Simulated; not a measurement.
# Li4BeP2: properties of a relaxed candidate

Method: DFT PBE, scalar-relativistic, plane waves, PAW.

### Step 1. Starting point

Symmetry: P6/mmm, No. 191, hexagonal system. The conventional cell has a = 5.123 Å, b = 5.123 Å, c = 4.319 Å, α = 90.00°, β = 90.00°, γ = 120.00°. Li (site symmetry mmm) is surrounded by 4 Li at 2.56 Å and 2 Be at 2.56 Å and 4 P at 2.62 Å. Li (site symmetry 6/mmm) is surrounded by 2 Be at 2.16 Å and 6 P at 2.96 Å. Be (site symmetry 6/mmm) has 2 Li at 2.16 Å as nearest neighbours. Around P (site symmetry -6m2) lie 9 Li at 2.62 to 2.96 Å.

As a file:

```xyz
7
Lattice="5.1233 0.0000 0.0000 -2.5616 4.4369 0.0000 0.0000 0.0000 4.3192" Properties=species:S:1:pos:R:3 pbc="T T T"
Li    2.5616    0.0000    2.1596
Li   -1.2808    2.2184    2.1596
Li    1.2808    2.2184    2.1596
Li    0.0000    0.0000    0.0000
Be    0.0000    0.0000    2.1596
P     0.0000    2.9579    0.0000
P     2.5616    1.4790    0.0000
```

The cell was relaxed beforehand at this level, starting from a generated guess, and another structure or a mixture of phases may lie lower. At a tolerance of 0.05 Å it has space group P6/mmm (No. 191); it has 14.03 Å³/atom, an uncorrected energy of +0.11 eV/atom over the elements.

### Step 2. Static run: bands, density of states and charges

input.yaml

```yaml
crystal:
  lattice:
    - [5.1232738329, 0.0, 0.0]
    - [-2.5616369165, 4.4368852898, 0.0]
    - [0.0, 0.0, 4.3191845975]
  atoms:
    - { symbol: Li, position: [0.5, 0.0, 0.5] }
    - { symbol: Li, position: [0.0, 0.5, 0.5] }
    - { symbol: Li, position: [0.5, 0.5, 0.5] }
    - { symbol: Li, position: [0.0, 0.0, 0.0] }
    - { symbol: Be, position: [0.0, 0.0, 0.5] }
    - { symbol: P, position: [0.3333333333, 0.6666666667, 0.0] }
    - { symbol: P, position: [0.6666666667, 0.3333333333, 0.0] }
basis:
  ecutwfc: 420
kpoints:
  mp_grid: { grid: [12, 12, 10] }
  band_path:
    path:
      - [[0.0, 0.0, 0.0], [0.5, 0.0, 0.0], [0.33333333, 0.33333333, 0.0], [0.0, 0.0, 0.0], [0.0, 0.0, 0.5], [0.5, 0.0, 0.5], [0.33333333, 0.33333333, 0.5], [0.0, 0.0, 0.5]]
      - [[0.5, 0.0, 0.5], [0.5, 0.0, 0.0]]
      - [[0.33333333, 0.33333333, 0.5], [0.33333333, 0.33333333, 0.0]]
    npoints: 14
hamiltonian:
  xc: pbe
scf:
  occupations: { method: gaussian, width: 0.1 }
  n_extra_bands: 17
output:
  forces: true
  stress: true
  eigenvalues: true
  populations: true
  dos: { projected: true, de: 0.02, nscf_kmesh: { grid: [15, 15, 12] } }
  bader: true
  write_density: true
  write_potential: true
  elf: true
  volumetric_format: npy
```

Launch:

```console
$ dft run input.yaml --threads 1 --pin off --max-ram 2048MiB --backend cpu --events-out ev --progress --plain --runs-dir out
```

What time and memory should one allow on 1 thread of Arm Neoverse N1, shared host?

About 2.5 min, with a peak of 0.58 GiB.
